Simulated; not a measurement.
# ZrC4: from a guess to a relaxed structure, part 2 of 3

Aim: relax a trial structure of ZrC4 and see where it ends.

DFT PBE, scalar-relativistic, plane waves, PAW. The steps go on from the part before.

## (3) A loose first relaxation

input.yaml, as its differences from that of step 2:

```diff
@@ -29 +29,6 @@
   eigenvalues: true
+relax:
+  adjacent_minimum: "off"
+  f_tol: 0.04
+  max_steps: 70
+  cell: { stress_tol: 0.4 }
```

Command:

```bash
dft run input.yaml --threads 1 --pin off --max-ram 2560MiB --backend cpu --events-out ev --progress --plain --runs-dir out
```

The program printed:

```text
Warning: RAYON_NUM_THREADS=1 ignored (pool sized by the plan → 1); use --threads N
Engine: dft, aarch64-unknown-linux-gnu
Pseudopotentials: kind: paw
Pseudopotential: Zr, paw, valence charge 12, recommended cutoff 420 eV (normal), Zr.paw
Pseudopotential: C, paw, valence charge 4, recommended cutoff 420 eV (normal), C.paw
Functional definition: PBE
  parameter kappa = 0.804
  parameter beta = 0.06672455060314922
  exchange = pbe_x(kappa = kappa, mu = beta*pi^2/3)
  correlation = pbe_c(beta = beta)
Crystal: 10 atoms, lattice volume = 156.458 Å³
Basis set: ecut = 420 eV, 3119 PW (Γ), exchange–correlation on 90×90×90 points (8 copies of the dense FFT grid, shifted against one another)
Bands: 38, of which v1, the nominal top of the filled ones, is band 28 counted from 1 (27 counted from 0)
Symmetry: 48 space group operations
Space group: Fd-3m (ITA 227), of the structure as read, at distance tolerance 5.4e-5 Å
k-points: 8 of 64
Non-local potential: Zr, projectors of the file, l = 0: 3, l = 1: 2, l = 2: 2, l = 3: 2
Non-local potential: C, projectors of the file, l = 0: 2, l = 1: 2, l = 2: 1
PAW form: soft (Blöchl's): semilocal exchange-correlation on the pseudo side does not see the compensation charge
PAW one-centre angular grid: Zr, 590 points (default); XC on 64 Gauss nodes
PAW one-centre angular grid: C, 110 points (default); XC on 64 Gauss nodes
Initial density: superposition of atomic densities (neutral atoms: chi_scale 0, normalization atom), corrected by the library's trained network
Initial wavefunctions: pseudopotential atomic-orbital guess
Functional: x = pbe(κ = 0.804, μ = 0.2195149727645171), c = pbe(β = 0.06672455060314922)
SCF iter   1: F=—  HF=-10330.190021 eV  |F-HF|=—  |Δ(HF+E_count)|=         —  Δρ=7.72e-3  dr2=2.09e-1  ethr=1.77e-3  ⟨swp⟩=5.8  Hψ=1123  notcnv=0
preconditioner: auto → Kerker (q_TF=auto, 2.299 Å⁻¹)  [metal: Δε(μ)=0.062 eV  Ē_g=5.252 eV  σ=0.100 eV  W_gap=0.34  n_scr=26 (ndim 8)  ℏωp=18.8 eV  f_vac=0.000  D(μ)=11.77/eV (n_scr^D=136)]
SCF iter   2: F=—  HF=-10330.199698 eV  |F-HF|=—  |Δ(HF+E_count)|=   9.68e-3  Δρ=3.90e-3  dr2=5.73e-2  ethr=3.73e-4  ⟨swp⟩=1.0  Hψ=368  notcnv=0
SCF iter   3: F=—  HF=-10330.205670 eV  |F-HF|=—  |Δ(HF+E_count)|=   5.97e-3  Δρ=8.22e-4  dr2=1.67e-3  ethr=1.02e-4  ⟨swp⟩=1.9  Hψ=292  notcnv=0
SCF iter   4: F=—  HF=-10330.206217 eV  |F-HF|=—  |Δ(HF+E_count)|=   5.47e-4  Δρ=2.92e-4  dr2=1.41e-4  ethr=2.98e-6  ⟨swp⟩=2.0  Hψ=429  notcnv=0
SCF iter   5: F=—  HF=-10330.206222 eV  |F-HF|=—  |Δ(HF+E_count)|=   4.30e-6  Δρ=8.36e-5  dr2=1.15e-5  ethr=2.52e-7  ⟨swp⟩=2.1  Hψ=392  notcnv=0
SCF iter   6: F=—  HF=-10330.206346 eV  |F-HF|=—  |Δ(HF+E_count)|=   1.24e-4  Δρ=1.82e-5  dr2=3.90e-7  ethr=2.06e-8  ⟨swp⟩=2.6  Hψ=496  notcnv=0
SCF iter   7: F=-10330.206346 eV  HF=-10330.206346 eV  |F-HF|=5.73e-9  |Δ(HF+E_count)|=   1.23e-7  Δρ=4.36e-6  dr2=2.24e-8  ethr=1.79e-10  ⟨swp⟩=7.9  Hψ=1049  notcnv=0
SCF 1 converged in 7 iterations: F = -10330.206346 eV  dr2 = 2.24e-8
relax step   1: F+E_penalty+E_count = -10330.20634629 eV  Δ(F+E_penalty+E_count) = +0.000e0 eV  max|allowed force component| = 4.626e-18 eV/Å  Δτ_max = 0.0000 Å  P = +22.490 GPa  Ω = 156.458 Å³  (7 SCF iters, dr2 threshold 1.00e-7 eV, accepted)
Crystal: 10 atoms, lattice volume = 180.474 Å³
Basis set: ecut = 420 eV, 3527 PW (Γ), exchange–correlation on 90×90×90 points (8 copies of the dense FFT grid, shifted against one another)
Initial density: handed on by an earlier stage of this run
Initial wavefunctions: those handed on with the density
SCF iter   1: F=—  HF=-10334.715458 eV  |F-HF|=—  |Δ(HF+E_count)|=         —  Δρ=8.30e-2  dr2=4.05e1  ethr=3.10e-3  ⟨swp⟩=8.6  Hψ=1185  notcnv=0
preconditioner: auto → Kerker (q_TF=auto, 2.245 Å⁻¹)  [metal: Δε(μ)=0.060 eV  Ē_g=4.800 eV  σ=0.100 eV  W_gap=0.32  n_scr=26 (ndim 8)  ℏωp=17.5 eV  f_vac=0.000  D(μ)=14.10/eV (n_scr^D=168)]
SCF iter   2: F=—  HF=-10333.112234 eV  |F-HF|=—  |Δ(HF+E_count)|=    1.60e0  Δρ=4.25e-2  dr2=1.07e1  ethr=3.10e-3  ⟨swp⟩=2.0  Hψ=398  notcnv=0  defer=19
SCF iter   3: F=—  HF=-10332.474793 eV  |F-HF|=—  |Δ(HF+E_count)|=   6.37e-1  Δρ=1.07e-2  dr2=6.47e-1  ethr=3.10e-3  ⟨swp⟩=2.2  Hψ=544  notcnv=0  defer=17
SCF iter   4: F=—  HF=-10332.447723 eV  |F-HF|=—  |Δ(HF+E_count)|=   2.71e-2  Δρ=2.99e-3  dr2=2.77e-2  ethr=1.16e-3  ⟨swp⟩=1.5  Hψ=345  notcnv=0  defer=21
SCF iter   5: F=—  HF=-10332.451041 eV  |F-HF|=—  |Δ(HF+E_count)|=   3.32e-3  Δρ=5.41e-4  dr2=1.47e-3  ethr=4.95e-5  ⟨swp⟩=2.1  Hψ=357  notcnv=0  defer=21
SCF iter   6: F=—  HF=-10332.451162 eV  |F-HF|=—  |Δ(HF+E_count)|=   1.21e-4  Δρ=2.84e-4  dr2=4.08e-4  ethr=2.62e-6  ⟨swp⟩=1.4  Hψ=312  notcnv=0  defer=21
SCF iter   7: F=—  HF=-10332.451247 eV  |F-HF|=—  |Δ(HF+E_count)|=   8.55e-5  Δρ=7.64e-5  dr2=1.82e-5  ethr=7.28e-7  ⟨swp⟩=1.5  Hψ=306  notcnv=0  defer=21
SCF iter   8: F=—  HF=-10332.451246 eV  |F-HF|=—  |Δ(HF+E_count)|=   1.28e-6  Δρ=2.88e-5  dr2=3.87e-6  ethr=3.25e-8  ⟨swp⟩=2.0  Hψ=356  notcnv=0  defer=21
SCF iter   9: F=-10332.451245 eV  HF=-10332.451245 eV  |F-HF|=1.11e-7  |Δ(HF+E_count)|=   4.25e-7  Δρ=5.88e-6  dr2=1.33e-7  ethr=1.79e-9  ⟨swp⟩=8.9  Hψ=1193  notcnv=0
SCF 2 converged in 9 iterations: F = -10332.451245 eV  dr2 = 1.33e-7
relax step   2: F+E_penalty+E_count = -10332.45124523 eV  Δ(F+E_penalty+E_count) = -2.245e0 eV  max|allowed force component| = 2.510e-17 eV/Å  Δτ_max = 0.0000 Å  P = +8.920 GPa  Ω = 180.474 Å³  energy of the carried Pulay correction = -3.573e-2 eV  (9 SCF iters, dr2 threshold 1.00e-6 eV, accepted)
Crystal: 10 atoms, lattice volume = 200.658 Å³
Basis set: ecut = 420 eV, 3839 PW (Γ), exchange–correlation on 90×90×90 points (8 copies of the dense FFT grid, shifted against one another)
SCF iter   1: F=—  HF=-10334.246252 eV  |F-HF|=—  |Δ(HF+E_count)|=         —  Δρ=5.39e-2  dr2=1.97e1  ethr=3.10e-3  ⟨swp⟩=7.6  Hψ=1164  notcnv=0
preconditioner: auto → Kerker (q_TF=auto, 2.206 Å⁻¹)  [metal: Δε(μ)=0.102 eV  Ē_g=4.607 eV  σ=0.100 eV  W_gap=0.46  n_scr=26 (ndim 8)  ℏωp=16.6 eV  f_vac=0.000  D(μ)=11.96/eV (n_scr^D=112)]
SCF iter   2: F=—  HF=-10333.361023 eV  |F-HF|=—  |Δ(HF+E_count)|=   8.85e-1  Δρ=2.71e-2  dr2=5.13e0  ethr=3.10e-3  ⟨swp⟩=1.1  Hψ=370  notcnv=0  defer=2
SCF iter   3: F=—  HF=-10333.036230 eV  |F-HF|=—  |Δ(HF+E_count)|=   3.25e-1  Δρ=3.85e-3  dr2=6.08e-2  ethr=3.10e-3  ⟨swp⟩=2.2  Hψ=505  notcnv=0  defer=8
SCF iter   4: F=—  HF=-10333.042473 eV  |F-HF|=—  |Δ(HF+E_count)|=   6.24e-3  Δρ=1.11e-3  dr2=5.44e-3  ethr=1.09e-4  ⟨swp⟩=2.2  Hψ=466  notcnv=0  defer=18
SCF iter   5: F=—  HF=-10333.042620 eV  |F-HF|=—  |Δ(HF+E_count)|=   1.47e-4  Δρ=4.75e-4  dr2=8.72e-4  ethr=9.71e-6  ⟨swp⟩=2.0  Hψ=374  notcnv=0  defer=18
SCF iter   6: F=—  HF=-10333.042789 eV  |F-HF|=—  |Δ(HF+E_count)|=   1.68e-4  Δρ=1.64e-4  dr2=1.18e-4  ethr=1.56e-6  ⟨swp⟩=1.4  Hψ=302  notcnv=0  defer=18
SCF iter   7: F=—  HF=-10333.042786 eV  |F-HF|=—  |Δ(HF+E_count)|=   2.45e-6  Δρ=2.56e-5  dr2=1.65e-6  ethr=2.10e-7  ⟨swp⟩=2.1  Hψ=376  notcnv=0  defer=18
SCF iter   8: F=-10333.042786 eV  HF=-10333.042786 eV  |F-HF|=7.80e-9  |Δ(HF+E_count)|=   3.42e-7  Δρ=4.53e-6  dr2=5.86e-8  ethr=1.79e-9  ⟨swp⟩=8.2  Hψ=1173  notcnv=0
SCF 3 converged in 8 iterations: F = -10333.042786 eV  dr2 = 5.86e-8
relax step   3: F+E_penalty+E_count = -10333.04278642 eV  Δ(F+E_penalty+E_count) = -5.915e-1 eV  max|allowed force component| = 3.007e-17 eV/Å  Δτ_max = 0.0000 Å  P = +1.316 GPa  Ω = 200.658 Å³  energy of the carried Pulay correction = -6.208e-2 eV  (8 SCF iters, dr2 threshold 1.00e-6 eV, accepted)
Crystal: 10 atoms, lattice volume = 204.614 Å³
Basis set: ecut = 420 eV, 4015 PW (Γ), exchange–correlation on 90×90×90 points (8 copies of the dense FFT grid, shifted against one another)
iter 1 solved again at ethr=9.06e-4 eV; its pass at ethr=3.10e-3 eV (dr2=5.07e-1 eV) is discarded
SCF iter   1: F=—  HF=-10333.091155 eV  |F-HF|=—  |Δ(HF+E_count)|=         —  Δρ=8.56e-3  dr2=5.05e-1  ethr=9.06e-4  ⟨swp⟩=1.0  Hψ=1439  notcnv=0
preconditioner: auto → Kerker (q_TF=auto, 2.198 Å⁻¹)  [metal: Δε(μ)=0.021 eV  Ē_g=4.743 eV  σ=0.100 eV  W_gap=0.12  n_scr=26 (ndim 8)  ℏωp=16.4 eV  f_vac=0.000  D(μ)=9.04/eV (n_scr^D=64)]
SCF iter   2: F=—  HF=-10333.062887 eV  |F-HF|=—  |Δ(HF+E_count)|=   2.83e-2  Δρ=3.75e-3  dr2=1.03e-1  ethr=9.01e-4  ⟨swp⟩=1.0  Hψ=304  notcnv=0
SCF iter   3: F=—  HF=-10333.055042 eV  |F-HF|=—  |Δ(HF+E_count)|=   7.84e-3  Δρ=4.80e-4  dr2=5.59e-4  ethr=1.85e-4  ⟨swp⟩=1.5  Hψ=311  notcnv=0
SCF iter   4: F=—  HF=-10333.055338 eV  |F-HF|=—  |Δ(HF+E_count)|=   2.96e-4  Δρ=1.57e-4  dr2=6.87e-5  ethr=9.98e-7  ⟨swp⟩=2.0  Hψ=462  notcnv=0
SCF iter   5: F=—  HF=-10333.055341 eV  |F-HF|=—  |Δ(HF+E_count)|=   3.36e-6  Δρ=4.78e-5  dr2=4.45e-6  ethr=1.23e-7  ⟨swp⟩=2.0  Hψ=396  notcnv=0
SCF iter   6: F=-10333.055344 eV  HF=-10333.055345 eV  |F-HF|=7.28e-7  |Δ(HF+E_count)|=   3.27e-6  Δρ=1.24e-5  dr2=9.92e-7  ethr=1.79e-9  ⟨swp⟩=6.2  Hψ=1180  notcnv=0
SCF 4 converged in 6 iterations: F = -10333.055344 eV  dr2 = 9.92e-7
relax step   4: F+E_penalty+E_count = -10333.05534394 eV  Δ(F+E_penalty+E_count) = -1.256e-2 eV  max|allowed force component| = 3.458e-17 eV/Å  Δτ_max = 0.0000 Å  P = +0.107 GPa  Ω = 204.614 Å³  energy of the carried Pulay correction = -6.690e-2 eV  (6 SCF iters, dr2 threshold 1.00e-6 eV, accepted)
Initial wavefunctions: pseudopotential atomic-orbital guess (no wavefunctions were taken with the density)
iter 1 solved again at ethr=3.97e-6 eV; its pass at ethr=3.10e-3 eV (dr2=2.23e-3 eV) is discarded
SCF iter   1: F=—  HF=-10333.253494 eV  |F-HF|=—  |Δ(HF+E_count)|=         —  Δρ=1.48e-3  dr2=1.35e-3  ethr=3.97e-6  ⟨swp⟩=2.9  Hψ=1691  notcnv=0
preconditioner: auto → Kerker (q_TF=auto, 2.198 Å⁻¹)  [metal: Δε(μ)=0.093 eV  Ē_g=4.761 eV  σ=0.100 eV  W_gap=0.46  n_scr=26 (ndim 8)  ℏωp=16.4 eV  f_vac=0.000  D(μ)=7.69/eV (n_scr^D=58)]
SCF iter   2: F=—  HF=-10333.254726 eV  |F-HF|=—  |Δ(HF+E_count)|=   1.23e-3  Δρ=7.44e-4  dr2=2.24e-4  ethr=2.41e-6  ⟨swp⟩=2.0  Hψ=434  notcnv=0
SCF iter   3: F=—  HF=-10333.255282 eV  |F-HF|=—  |Δ(HF+E_count)|=   5.55e-4  Δρ=1.38e-4  dr2=6.21e-6  ethr=4.01e-7  ⟨swp⟩=2.0  Hψ=462  notcnv=0
SCF iter   4: F=—  HF=-10333.255193 eV  |F-HF|=—  |Δ(HF+E_count)|=   8.88e-5  Δρ=1.36e-5  dr2=1.72e-7  ethr=1.11e-8  ⟨swp⟩=2.0  Hψ=463  notcnv=0
SCF iter   5: F=—  HF=-10333.255193 eV  |F-HF|=—  |Δ(HF+E_count)|=   1.57e-7  Δρ=1.98e-6  dr2=1.16e-8  ethr=3.08e-10  ⟨swp⟩=2.0  Hψ=470  notcnv=0
SCF iter   6: F=-10333.255193 eV  HF=-10333.255193 eV  |F-HF|=5.31e-10  |Δ(HF+E_count)|=   7.05e-9  Δρ=5.38e-7  dr2=8.57e-10  ethr=1.14e-11  ⟨swp⟩=4.0  Hψ=876  notcnv=0
SCF 5 converged in 6 iterations: F = -10333.255193 eV  dr2 = 8.57e-10
relax step   5: F+E_penalty+E_count = -10333.25519318 eV  Δ(F+E_penalty+E_count) = -1.998e-1 eV  max|allowed force component| = 4.325e-17 eV/Å  Δτ_max = 0.0000 Å  P = +1.099 GPa  Ω = 204.614 Å³  stress off target by 1.10e0 GPa  SCF on the basis re-selected at this cell (its energy is not comparable with the rows above)  (6 SCF iters)
basis re-selected at this cell: Δ(F+E_penalty+E_count) = -1.998e-1 eV, ΔP = +0.992 GPa vs the last step (what re-selecting the basis moved, of the pressure what is left beyond the Pulay correction that the steps carried, after the strain that the cell walked since its last selection, with what the two solves' SCF thresholds leave and, on support functions, any second-order correction that the steps lacked; it is no measure of the basis error at this ecutwfc). This SCF's stress stands 1.10e0 GPa from its target on what of the cell is left free (relax.cell.stress_tol is 4.00e-1 GPa) and its largest allowed force component is 4.33e-17 eV/Å (relax.f_tol is 4.00e-2 eV/Å): not within both, so this SCF does not close the relaxation
Crystal: 10 atoms, lattice volume = 208.312 Å³
iter 1 solved again at ethr=7.85e-4 eV; its pass at ethr=3.10e-3 eV (dr2=4.39e-1 eV) is discarded
SCF iter   1: F=—  HF=-10333.295355 eV  |F-HF|=—  |Δ(HF+E_count)|=         —  Δρ=7.86e-3  dr2=4.34e-1  ethr=7.85e-4  ⟨swp⟩=1.0  Hψ=1410  notcnv=0
preconditioner: auto → Kerker (q_TF=auto, 2.192 Å⁻¹)  [metal: Δε(μ)=0.023 eV  Ē_g=4.713 eV  σ=0.100 eV  W_gap=0.13  n_scr=26 (ndim 8)  ℏωp=16.3 eV  f_vac=0.000  D(μ)=9.05/eV (n_scr^D=64)]
SCF iter   2: F=—  HF=-10333.270910 eV  |F-HF|=—  |Δ(HF+E_count)|=   2.44e-2  Δρ=3.30e-3  dr2=8.25e-2  ethr=7.75e-4  ⟨swp⟩=1.0  Hψ=304  notcnv=0
SCF iter   3: F=—  HF=-10333.264669 eV  |F-HF|=—  |Δ(HF+E_count)|=   6.24e-3  Δρ=4.58e-4  dr2=5.21e-4  ethr=1.47e-4  ⟨swp⟩=1.5  Hψ=311  notcnv=0
SCF iter   4: F=—  HF=-10333.264697 eV  |F-HF|=—  |Δ(HF+E_count)|=   2.83e-5  Δρ=1.48e-4  dr2=5.75e-5  ethr=9.31e-7  ⟨swp⟩=2.1  Hψ=463  notcnv=0
SCF iter   5: F=—  HF=-10333.264700 eV  |F-HF|=—  |Δ(HF+E_count)|=   3.19e-6  Δρ=4.65e-5  dr2=3.97e-6  ethr=1.03e-7  ⟨swp⟩=2.0  Hψ=400  notcnv=0
SCF iter   6: F=-10333.264703 eV  HF=-10333.264704 eV  |F-HF|=5.48e-7  |Δ(HF+E_count)|=   3.31e-6  Δρ=1.18e-5  dr2=8.13e-7  ethr=1.79e-9  ⟨swp⟩=6.2  Hψ=1193  notcnv=0
SCF 6 converged in 6 iterations: F = -10333.264703 eV  dr2 = 8.13e-7
relax step   6: F+E_penalty+E_count = -10333.26470303 eV  Δ(F+E_penalty+E_count) = -9.510e-3 eV  max|allowed force component| = 2.961e-17 eV/Å  Δτ_max = 0.0000 Å  P = +0.139 GPa  Ω = 208.312 Å³  energy of the carried Pulay correction = -4.632e-3 eV  (6 SCF iters, dr2 threshold 1.00e-6 eV, accepted)
iter 1 solved again at ethr=7.28e-7 eV; its pass at ethr=3.10e-3 eV (dr2=4.08e-4 eV) is discarded
SCF iter   1: F=—  HF=-10333.269827 eV  |F-HF|=—  |Δ(HF+E_count)|=         —  Δρ=6.17e-5  dr2=2.88e-6  ethr=7.28e-7  ⟨swp⟩=2.9  Hψ=1823  notcnv=0
preconditioner: auto → Kerker (q_TF=auto, 2.192 Å⁻¹)  [metal: Δε(μ)=0.083 eV  Ē_g=4.737 eV  σ=0.100 eV  W_gap=0.42  n_scr=26 (ndim 8)  ℏωp=16.3 eV  f_vac=0.000  D(μ)=7.86/eV (n_scr^D=58)]
SCF iter   2: F=—  HF=-10333.269711 eV  |F-HF|=—  |Δ(HF+E_count)|=   1.17e-4  Δρ=3.18e-5  dr2=5.71e-7  ethr=5.14e-9  ⟨swp⟩=2.2  Hψ=481  notcnv=0
SCF iter   3: F=—  HF=-10333.269713 eV  |F-HF|=—  |Δ(HF+E_count)|=   2.52e-6  Δρ=4.40e-6  dr2=2.34e-8  ethr=1.02e-9  ⟨swp⟩=2.0  Hψ=462  notcnv=0
iter 4 did not close the SCF: its close was put off for the readings that it lacked (scf_convergence_deferred on its scf_iter line)
SCF iter   4: F=-10333.269713 eV  HF=-10333.269713 eV  |F-HF|=9.06e-10  |Δ(HF+E_count)|=   3.35e-8  Δρ=1.09e-6  dr2=4.49e-9  ethr=4.18e-11  ⟨swp⟩=2.4  Hψ=454  notcnv=0
iter 5 did not close the SCF: its close was put off for the readings that it lacked (scf_convergence_deferred on its scf_iter line)
SCF iter   5: F=-10333.269713 eV  HF=-10333.269713 eV  |F-HF|=9.46e-11  |Δ(HF+E_count)|=   1.54e-9  Δρ=3.92e-7  dr2=4.15e-10  ethr=8.02e-12  ⟨swp⟩=2.0  Hψ=453  notcnv=0
SCF iter   6: F=-10333.269713 eV  HF=-10333.269713 eV  |F-HF|=3.64e-12  |Δ(HF+E_count)|=  1.96e-10  Δρ=5.92e-8  dr2=1.07e-11  ethr=1.00e-12  ⟨swp⟩=1.8  Hψ=862  notcnv=0
SCF 7 converged in 6 iterations: F = -10333.269713 eV  dr2 = 1.07e-11
relax step   7: F+E_penalty+E_count = -10333.26971331 eV  Δ(F+E_penalty+E_count) = -5.010e-3 eV  max|allowed force component| = 3.296e-17 eV/Å  Δτ_max = 0.0000 Å  P = +0.143 GPa  Ω = 208.312 Å³  stress off target by 1.43e-1 GPa  SCF on the basis re-selected at this cell (its energy is not comparable with the rows above)  (6 SCF iters)
basis re-selected at this cell: Δ(F+E_penalty+E_count) = -5.010e-3 eV, ΔP = +0.003 GPa vs the last step (what re-selecting the basis moved, of the pressure what is left beyond the Pulay correction that the steps carried, after the strain that the cell walked since its last selection, with what the two solves' SCF thresholds leave and, on support functions, any second-order correction that the steps lacked; it is no measure of the basis error at this ecutwfc). This SCF's stress stands 1.43e-1 GPa from its target on what of the cell is left free (relax.cell.stress_tol is 4.00e-1 GPa) and its largest allowed force component is 3.30e-17 eV/Å (relax.f_tol is 4.00e-2 eV/Å): within both
SCF converged after 6 iterations
Free energy (F): -10333.269713 eV
Harris-Foulkes:  -10333.269713 eV  (|F-HF|=3.64e-12)
Internal energy: -10333.230411 eV  (E = F + TS)
E sigma→0 (E₀):  -10333.250062 eV
Entropy (-TS):   -0.039302 eV (-3.930 meV/atom)
Fermi energy:    2.451852 eV
--- Per-component energies (eV) ---
  E_band       = -504.767544
  E_kinetic    = 1276.168999
  E_local      = -3472.153013  (includes V_loc(G=0)·N_el)
  E_nonlocal   = 391.819992
  E_hartree    = 1153.791137
  E_xc         = -673.784973
  E_vxc        = -811.485068  (∫ρ·V_xc dr)
  E_paw        = -6688.407587  (= ΣΔE_a)
  E_vpaw       = -196.700726  (= ΣTr[D̂ρ^β])
  E_aug_tail   = 0.000058  (compensation charges beyond the density's cutoff)
  E_ewald      = -2320.665026
  E_smearing   = -0.039302  (= −TS)
  E_closure    = -0.000000  (closes the sum)
  Σ components = -10333.269713   (vs F -10333.269713, Δ=0.00e0)
--- Forces (eV/Å), atoms counted from 1 ---
  atom   1  Zr     0.00000000    -0.00000000    -0.00000000
  atom   2  Zr    -0.00000000     0.00000000     0.00000000
  atom   3  C     -0.00000000     0.00000000    -0.00000000
  atom   4  C     -0.00000000    -0.00000000    -0.00000000
  atom   5  C      0.00000000    -0.00000000     0.00000000
  atom   6  C      0.00000000    -0.00000000    -0.00000000
  atom   7  C      0.00000000     0.00000000     0.00000000
  atom   8  C      0.00000000    -0.00000000    -0.00000000
  atom   9  C     -0.00000000     0.00000000    -0.00000000
  atom  10  C     -0.00000000     0.00000000     0.00000000
  max |Σ_I F_I| component: 5.78e-18 eV/Å
--- Stress (GPa, compression-positive) ---
        0.142637      -0.000000      -0.000000
        0.000000       0.142637       0.000000
        0.000000      -0.000000       0.142637
  P = ⅓ Tr σ = 0.1426 GPa (1.426 kbar)
--- Band table (eV; the first three rows and the last of 8) ---
  k-point 0: bands = ["-43.9970", "-43.9943", "-22.3977", "-22.3977", "-22.3977", "-22.3418", "-22.3418", "-22.3418", "-7.2343", "-5.7853", "-5.7853", "-5.7853", "-5.6080", "-5.1305", "-5.1305", "-5.1305", "0.0794", "0.0794", "0.2095", "0.2095", "0.2095", "0.7163", "1.4258", "1.7063", "1.7063", "1.7063", "3.1080", "3.1080", "3.1080", "3.2079", "3.2079", "3.5251", "3.5251", "3.5251", "4.0288", "4.0288", "4.0288", "4.2804"]
  k-point 1: bands = ["-43.9967", "-43.9946", "-22.4002", "-22.4002", "-22.3958", "-22.3440", "-22.3393", "-22.3393", "-7.0447", "-6.0060", "-5.7470", "-5.7470", "-5.6079", "-5.2372", "-5.1991", "-5.1991", "0.3028", "0.3028", "0.3895", "0.3895", "0.6572", "0.9739", "1.3697", "1.6420", "1.6881", "1.6881", "2.7512", "2.7512", "3.0340", "3.0340", "3.1579", "3.2042", "3.3758", "3.3758", "3.6860", "3.7736", "3.7736", "3.9059"]
  k-point 2: bands = ["-43.9963", "-43.9950", "-22.4025", "-22.4025", "-22.3937", "-22.3463", "-22.3370", "-22.3370", "-6.6040", "-6.5035", "-5.6971", "-5.6971", "-5.5134", "-5.4050", "-5.2783", "-5.2783", "0.4986", "0.4986", "0.7736", "0.7736", "1.0673", "1.1186", "1.5037", "1.5161", "1.5161", "2.2520", "2.4329", "2.4329", "2.5162", "2.6996", "2.7044", "2.7044", "3.2141", "3.2141", "3.3538", "3.7299", "3.8960", "3.8960"]
  k-point 7: bands = ["-43.9957", "-43.9957", "-22.4074", "-22.4074", "-22.3701", "-22.3701", "-22.3321", "-22.3321", "-6.2932", "-6.2932", "-6.0471", "-6.0471", "-5.4782", "-5.4782", "-5.2338", "-5.2338", "0.8286", "0.8286", "1.0154", "1.0154", "1.3408", "1.3408", "1.4503", "1.4503", "1.8330", "1.8330", "2.0368", "2.0368", "2.2259", "2.2259", "2.9881", "2.9881", "3.1973", "3.1973", "3.3416", "3.3416", "3.6547", "3.6547"]
--- Relaxed structure (5 steps of the walk, 5 accepted, 2 SCFs on fresh bases) ---
  F+E_penalty+E_count = -10333.26971331 eV   max|allowed force component| = 3.296e-17 eV/Å   (the final SCF, on the basis selected at the relaxed cell)
  cell:  # Å, volume = 208.3117 Å³
    - [7.490196888356517e-33, 4.705017071646737, 4.705017071646737]
    - [4.705017071646737, -1.6751035558144245e-33, 4.705017071646737]
    - [4.705017071646737, 4.705017071646737, -6.560291492353064e-34]
  atoms:
    - { symbol: Zr, position: [0.25, 0.25, 0.25] }
    - { symbol: Zr, position: [-4.032900083073962e-34, 2.2451853431505807e-34, 2.8081337637666047e-34] }
    - { symbol: C, position: [0.125, 0.125, 0.125] }
    - { symbol: C, position: [0.125, 0.125, 0.625] }
    - { symbol: C, position: [0.125, 0.625, 0.125] }
    - { symbol: C, position: [0.625, 0.125, 0.125] }
    - { symbol: C, position: [0.625, 0.625, 0.625] }
    - { symbol: C, position: [0.625, 0.625, 0.125] }
    - { symbol: C, position: [0.625, 0.125, 0.625] }
    - { symbol: C, position: [0.125, 0.625, 0.625] }
```

Wall time 22 s (1 thread of Arm Neoverse V2, shared host); peak memory 0.43 GiB.

Relaxation path:

```csv
step,E - E(step 1) (eV/cell),largest force component (eV/Å),pressure (GPa),volume (Å³)
1,0.0000,0.0000,22.49,156.46
2,-2.2449,0.0000,8.92,180.47
3,-2.8364,0.0000,1.32,200.66
4,-2.8490,0.0000,0.11,204.61
5,-3.0488,0.0000,1.10,204.61
6,-3.0584,0.0000,0.14,208.31
7,-3.0634,0.0000,0.14,208.31
```

Step 1 is the start. Steps 5, 7 each repeat the geometry before them on a plane-wave basis chosen anew, so the energy can jump there without any move.

Lengths and angles in the start's conventional setting:

|  | before | after | change |
| --- | --- | --- | --- |
| a (Å) | 8.554 | 9.410 | +10.0 % |
| b (Å) | 8.554 | 9.410 | +10.0 % |
| c (Å) | 8.554 | 9.410 | +10.0 % |
| volume (Å³/atom) | 15.65 | 20.83 | +33.1 % |
| shortest distance (Å) | 1.852 | 2.037 | +10.0 % |
| space group (0.01 Å) | Fd-3m | Fd-3m | same |

Forces and stress were held to the start's 48 operations: a distortion of lower symmetry was not tested.

[end of part 2 of 3]
